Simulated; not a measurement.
Working through a rigid scan of one bond angle of GeH₃O₂, SMILES [O][GeH2][OH]

With the program through its Python package.

Interactive session:
```pycon
>>> import dft as az
>>> from ase import Atoms
>>> atoms = Atoms(["O", "Ge", "O", "H", "H", "H"], positions=[
...     [-1.6423, -0.427, 0.6875],
...     [-0.2735, 0.1755, -0.2562],
...     [1.1538, 0.1156, 0.7677],
...     [0.0074, -0.7263, -1.4934],
...     [-0.5016, 1.6292, -0.7442],
...     [1.2982, -0.8309, 0.9924],
... ])
>>> # start the scan from a relaxed geometry
>>> first = (
...     az.Crystal.molecule_from_ase(atoms).calculation()
...     .basis(gaussian="def2-SVP")
...     .functional("pbe0")
...     .spin("collinear", total=1)
...     .relax(force_tolerance=0.02, max_steps=80)
... )
>>> atoms.positions = first.run(threads=1).report["positions_ang"]
>>> rows = []
>>> for angle in [85, 95, 105, 115, 125, 140, 160]:
...     bent = atoms.copy()
...     bent.set_angle(1, 2, 5, angle, indices=[5])
...     setup = (
...         az.Crystal.molecule_from_ase(bent).calculation()
...         .basis(gaussian="def2-SVP")
...         .functional("pbe0")
...         .spin("collinear", total=1)
...     )
...     rows.append((angle, setup.run(threads=1).report["free_energy_ev"]))
...
>>> floor = min(e for _, e in rows)
>>> for angle, e in rows:
...     print(f"angle Ge1-O2-H5 = {angle:3d} deg   {1000 * (e - floor):9.1f} meV")
...
angle Ge1-O2-H5 =  85 deg       407.1 meV
angle Ge1-O2-H5 =  95 deg       153.3 meV
angle Ge1-O2-H5 = 105 deg        27.8 meV
angle Ge1-O2-H5 = 115 deg         0.0 meV
angle Ge1-O2-H5 = 125 deg        44.6 meV
angle Ge1-O2-H5 = 140 deg       195.7 meV
angle Ge1-O2-H5 = 160 deg       431.6 meV
```

Reading the output:
- The scan is rigid, and the energies are electronic, in a modest basis. The zero is the lowest point of the grid, which needn't be the minimum.
- It ran for 92 s on 1 thread of Arm Neoverse V2, with other jobs on the host, peak memory 0.29 GiB.
